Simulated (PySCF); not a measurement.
**SnCl2 (SMILES [Cl][Sn][Cl]) at CISD/STO-3G**

Aim: the energy change on altering one bond length of SnCl2 at CISD/STO-3G, from 2 runs. 

The results are computed with PySCF 2.14.0.

12 further runs of the same task are left out: 3 that didn't finish, 9 set aside as unsound or not needed.

## (1) The molecule

SnCl2 has 3 atoms, charge 0, and is taken as a singlet. SMILES: `[Cl][Sn][Cl]`. Geometry: relaxed at PBE0-D4/def2-TZVP.

Bond lengths: Cl1–Sn2 2.363 Å, Sn2–Cl3 2.363 Å. Angles: Cl1–Sn2–Cl3 98.4°.

## (2) The energy at CISD/STO-3G

The input, run.py:

```python
from pyscf import gto, scf, ci

molecule = gto.M(
    atom='''
Cl     2.181122     2.306789     1.428633
Sn    -1.505923     0.980579    -0.711671
Cl    -0.695797    -3.410011    -0.741906
''',
    verbose=4,
    spin=0,
    max_memory=1860,
    unit='bohr',
    charge=0,
    basis='sto-3g',
)

mf = scf.RHF(molecule)
mf.conv_tol = 1e-10
mf.kernel()
if not mf.converged:
    mf = mf.newton().run(mf.mo_coeff, mf.mo_occ)

cisd = ci.CISD(mf, frozen=28)
cisd.kernel()
etot = cisd.e_tot
print('E(%s) = %.9f' % ('CISD', etot))
```

The run is started by

```console
$ OMP_NUM_THREADS=1 python run.py
```

What it wrote:

```text
PySCF version 2.14.0

[INPUT] num. atoms = 3
[INPUT] num. electrons = 84
[INPUT] charge = 0
[INPUT] spin (= nelec alpha-beta = 2S) = 0
[INPUT] symmetry False subgroup None
[INPUT] Mole.unit = bohr
[INPUT] Symbol           X                Y                Z      unit          X                Y                Z       unit  Magmom
[INPUT]  1 Cl     1.154200056636   1.220700169201   0.756000026368 AA    2.181122000000   2.306789000000   1.428633000000 Bohr   0.0
[INPUT]  2 Sn    -0.796900133000   0.518900060307  -0.376600074873 AA   -1.505923000000   0.980579000000  -0.711671000000 Bohr   0.0
[INPUT]  3 Cl    -0.368199915827  -1.804500110187  -0.392599747845 AA   -0.695797000000  -3.410011000000  -0.741906000000 Bohr   0.0

nuclear repulsion = 423.522314370248
number of shells = 21
number of NR pGTOs = 135
number of NR cGTOs = 45
basis = sto-3g
ecp = {}

******** <class 'pyscf.scf.hf.RHF'> ********
method = RHF
initial guess = minao
damping factor = 0
level_shift factor = 0
DIIS = <class 'pyscf.scf.diis.CDIIS'>
diis_start_cycle = 1
diis_space = 8
diis_damp = 0
SCF conv_tol = 1e-10
SCF conv_tol_grad = None
SCF max_cycles = 50
direct_scf = True
direct_scf_tol = 1e-13
Set gradient conv threshold to 1e-05
Initial guess from minao.
init E= -6854.83492724344
  HOMO = -0.560835439843235  LUMO = -0.335714822284914  gap/eV = 6.12584
cycle= 1 E= -6872.57326747373  delta_E= -17.7  |g|= 0.218  |ddm|= 2.21
  HOMO = -0.26645064280026  LUMO = 0.0914439487676239  gap/eV = 9.73881
cycle= 2 E= -6872.5871413141  delta_E= -0.0139  |g|= 0.0308  |ddm|= 0.407
  HOMO = -0.26002577911429  LUMO = 0.102278488479705  gap/eV = 9.85880
cycle= 3 E= -6872.58793020977  delta_E= -0.000789  |g|= 0.00795  |ddm|= 0.11
  HOMO = -0.261377761217419  LUMO = 0.100608275768094  gap/eV = 9.85014
cycle= 4 E= -6872.58801690759  delta_E= -8.67e-05  |g|= 0.00209  |ddm|= 0.0412
  HOMO = -0.26080915551641  LUMO = 0.101392103451214  gap/eV = 9.85600
cycle= 5 E= -6872.58802396064  delta_E= -7.05e-06  |g|= 0.000409  |ddm|= 0.0126
  HOMO = -0.260842898994488  LUMO = 0.101362631450882  gap/eV = 9.85611
cycle= 6 E= -6872.58802419943  delta_E= -2.39e-07  |g|= 4.42e-05  |ddm|= 0.00204
  HOMO = -0.260835075540139  LUMO = 0.101371609376739  gap/eV = 9.85615
cycle= 7 E= -6872.58802420207  delta_E= -2.65e-09  |g|= 6.74e-06  |ddm|= 0.000206
  HOMO = -0.260834518076754  LUMO = 0.101371173719008  gap/eV = 9.85612
cycle= 8 E= -6872.5880242021  delta_E= -2.64e-11  |g|= 6.96e-07  |ddm|= 2.9e-05
  HOMO = -0.260834527802129  LUMO = 0.101371144602583  gap/eV = 9.85612
Extra cycle  E= -6872.58802420213  delta_E= -3.09e-11  |g|= 2.7e-07  |ddm|= 1.99e-06
converged SCF energy = -6872.58802420213

******** <class 'pyscf.ci.cisd.RCISD'> ********
CISD nocc = 14, nmo = 17
frozen orbitals 28
max_cycle = 50
direct = 0
conv_tol = 1e-09
max_cycle = 50
max_space = 12
lindep = 0
nroots = 1
Init t2, MP2 energy = -0.0314696974985966
RCISD converged
E(RCISD) = -6872.630274498383  E_corr = -0.04225029625102406
E(CISD) = -6872.630274498
```

Wall time 0.46 s (1 thread of AMD EPYC 9R45 (Zen 5), shared host); peak memory 0.11 GiB.

## (3) The distorted shape, same level

The input, job.py:

```python
from pyscf import gto, scf, ci

mol = gto.M(
    atom=[
    ('Cl', (0.811242, 3.079407, 0.768800)),
    ('Sn', (-1.139858, 2.377607, -0.363800)),
    ('Cl', (-0.368200, -1.804500, -0.392600)),
],
    basis='sto-3g',
    verbose=4,
    max_memory=1860,
    charge=0,
    spin=0,
)

mf = scf.RHF(mol)
mf.conv_tol = 1e-10
mf.kernel()
if not mf.converged:
    mf = mf.newton().run(mf.mo_coeff, mf.mo_occ)

cisd = ci.CISD(mf, frozen=28)
cisd.kernel()
etot = cisd.e_tot
print('E(%s) = %.9f' % ('CISD', etot))
```

The run is started by

```console
$ OMP_NUM_THREADS=1 python job.py
```

What it wrote:

```text
PySCF version 2.14.0

[INPUT] num. atoms = 3
[INPUT] num. electrons = 84
[INPUT] charge = 0
[INPUT] spin (= nelec alpha-beta = 2S) = 0
[INPUT] symmetry False subgroup None
[INPUT] Mole.unit = angstrom
[INPUT] Symbol           X                Y                Z      unit          X                Y                Z       unit  Magmom
[INPUT]  1 Cl     0.811242000000   3.079407000000   0.768800000000 AA    1.533025200744   5.819235856069   1.452821444566 Bohr   0.0
[INPUT]  2 Sn    -1.139858000000   2.377607000000  -0.363800000000 AA   -2.154019440894   4.493026061849  -0.687482364117 Bohr   0.0
[INPUT]  3 Cl    -0.368200000000  -1.804500000000  -0.392600000000 AA   -0.695797159065  -3.410010791778  -0.741906476504 Bohr   0.0

nuclear repulsion = 325.802264207973
number of shells = 21
number of NR pGTOs = 135
number of NR cGTOs = 45
basis = sto-3g
ecp = {}

******** <class 'pyscf.scf.hf.RHF'> ********
method = RHF
initial guess = minao
damping factor = 0
level_shift factor = 0
DIIS = <class 'pyscf.scf.diis.CDIIS'>
diis_start_cycle = 1
diis_space = 8
diis_damp = 0
SCF conv_tol = 1e-10
SCF conv_tol_grad = None
SCF max_cycles = 50
direct_scf = True
direct_scf_tol = 1e-13
Set gradient conv threshold to 1e-05
[... 1 set-up line as earlier in the session ...]
init E= -6854.36423974272
  HOMO = -0.596606937606189  LUMO = -0.34699761654517  gap/eV = 6.79222
cycle= 1 E= -6872.34395744539  delta_E=  -18  |g|= 0.22  |ddm|= 1.93
  HOMO = -0.0727472503772528  LUMO = -0.0378572661858765  gap/eV = 0.94940
cycle= 2 E= -6872.37705779667  delta_E= -0.0331  |g|= 0.0449  |ddm|=    1
  HOMO = -0.132245116654129  LUMO = 0.0121132810758025  gap/eV = 3.92819
cycle= 3 E= -6872.37959900172  delta_E= -0.00254  |g|= 0.0101  |ddm|= 0.242
  HOMO = -0.148752923570138  LUMO = 0.0153548041457658  gap/eV = 4.46560
cycle= 4 E= -6872.37980992247  delta_E= -0.000211  |g|= 0.00449  |ddm|= 0.0584
  HOMO = -0.146900968433988  LUMO = 0.014690829001154  gap/eV = 4.39714
cycle= 5 E= -6872.37988408177  delta_E= -7.42e-05  |g|= 0.00145  |ddm|= 0.0482
  HOMO = -0.148049344171709  LUMO = 0.015176998641128  gap/eV = 4.44162
cycle= 6 E= -6872.3798932437  delta_E= -9.16e-06  |g|= 0.000501  |ddm|= 0.0178
  HOMO = -0.147812150662857  LUMO = 0.0150702633787652  gap/eV = 4.43226
cycle= 7 E= -6872.37989433013  delta_E= -1.09e-06  |g|= 0.000146  |ddm|= 0.00675
  HOMO = -0.147811899896583  LUMO = 0.0150601108013849  gap/eV = 4.43197
cycle= 8 E= -6872.379894414  delta_E= -8.39e-08  |g|= 3.14e-05  |ddm|= 0.00194
  HOMO = -0.147831385259035  LUMO = 0.0150705127065966  gap/eV = 4.43279
cycle= 9 E= -6872.37989441698  delta_E= -2.98e-09  |g|= 4.54e-06  |ddm|= 0.000412
  HOMO = -0.14783023352263  LUMO = 0.0150698447622986  gap/eV = 4.43274
cycle= 10 E= -6872.37989441701  delta_E= -3.27e-11  |g|= 1.2e-06  |ddm|= 3.64e-05
  HOMO = -0.1478299762591  LUMO = 0.0150698447783496  gap/eV = 4.43273
Extra cycle  E= -6872.37989441704  delta_E= -3.09e-11  |g|= 6.54e-07  |ddm|= 9.19e-06
converged SCF energy = -6872.37989441704

******** <class 'pyscf.ci.cisd.RCISD'> ********
CISD nocc = 14, nmo = 17
frozen orbitals 28
max_cycle = 50
direct = 0
conv_tol = 1e-09
max_cycle = 50
max_space = 12
lindep = 0
nroots = 1
Init t2, MP2 energy = -0.0523194618648335
RCISD converged
E(RCISD) = -6872.45693099932  E_corr = -0.07703658227649182
E(CISD) = -6872.456930999
```

Run time: 0.48 s. Hardware: 1 thread of AMD EPYC 9R45 (Zen 5), shared host; peak memory 0.11 GiB.

## (4) Outcome

At CISD/STO-3G, 28 core orbitals frozen:

```
                                                           quantity           value
                                          first shape: total energy  -6872.63027 Eh
                  first shape: dipole moment (Hartree–Fock density)          3.75 D
                   first shape: HOMO energy (Hartree–Fock orbitals)        -7.10 eV
                   first shape: LUMO energy (Hartree–Fock orbitals)         2.76 eV
                 first shape: HOMO–LUMO gap (Hartree–Fock orbitals)         9.86 eV
          first shape: correlation energy (28 core orbitals frozen)       -42.3 mEh
                                      distorted shape: total energy  -6872.45693 Eh
              distorted shape: dipole moment (Hartree–Fock density)         13.56 D
               distorted shape: HOMO energy (Hartree–Fock orbitals)        -4.02 eV
               distorted shape: LUMO energy (Hartree–Fock orbitals)         0.41 eV
             distorted shape: HOMO–LUMO gap (Hartree–Fock orbitals)         4.43 eV
      distorted shape: correlation energy (28 core orbitals frozen)       -77.0 mEh
energy change with the Sn2–Cl3 bond stretched from 2.363 to 4.253 Å        4.717 eV
```

What this shows: One bond (distorted shape) is far stretched, which a spin-restricted single reference describes badly; a broken-symmetry solution may lie lower. With the Sn2–Cl3 bond stretched from 2.363 to 4.253 Å the energy rises by 4.72 eV (455 kJ/mol). The first shape isn't relaxed at this level, so the change isn't measured from a minimum. A restricted reference can't describe the breaking bond well at this length. The minimal basis adds a large error of its own. Mulliken charges (first shape) of the mean-field density run from -0.46 on Cl1 to +0.92 on Sn2; they depend strongly on the basis. Relativity is left out (first shape) although the molecule holds a heavy atom. Relativity is left out (distorted shape) although the molecule holds a heavy atom.
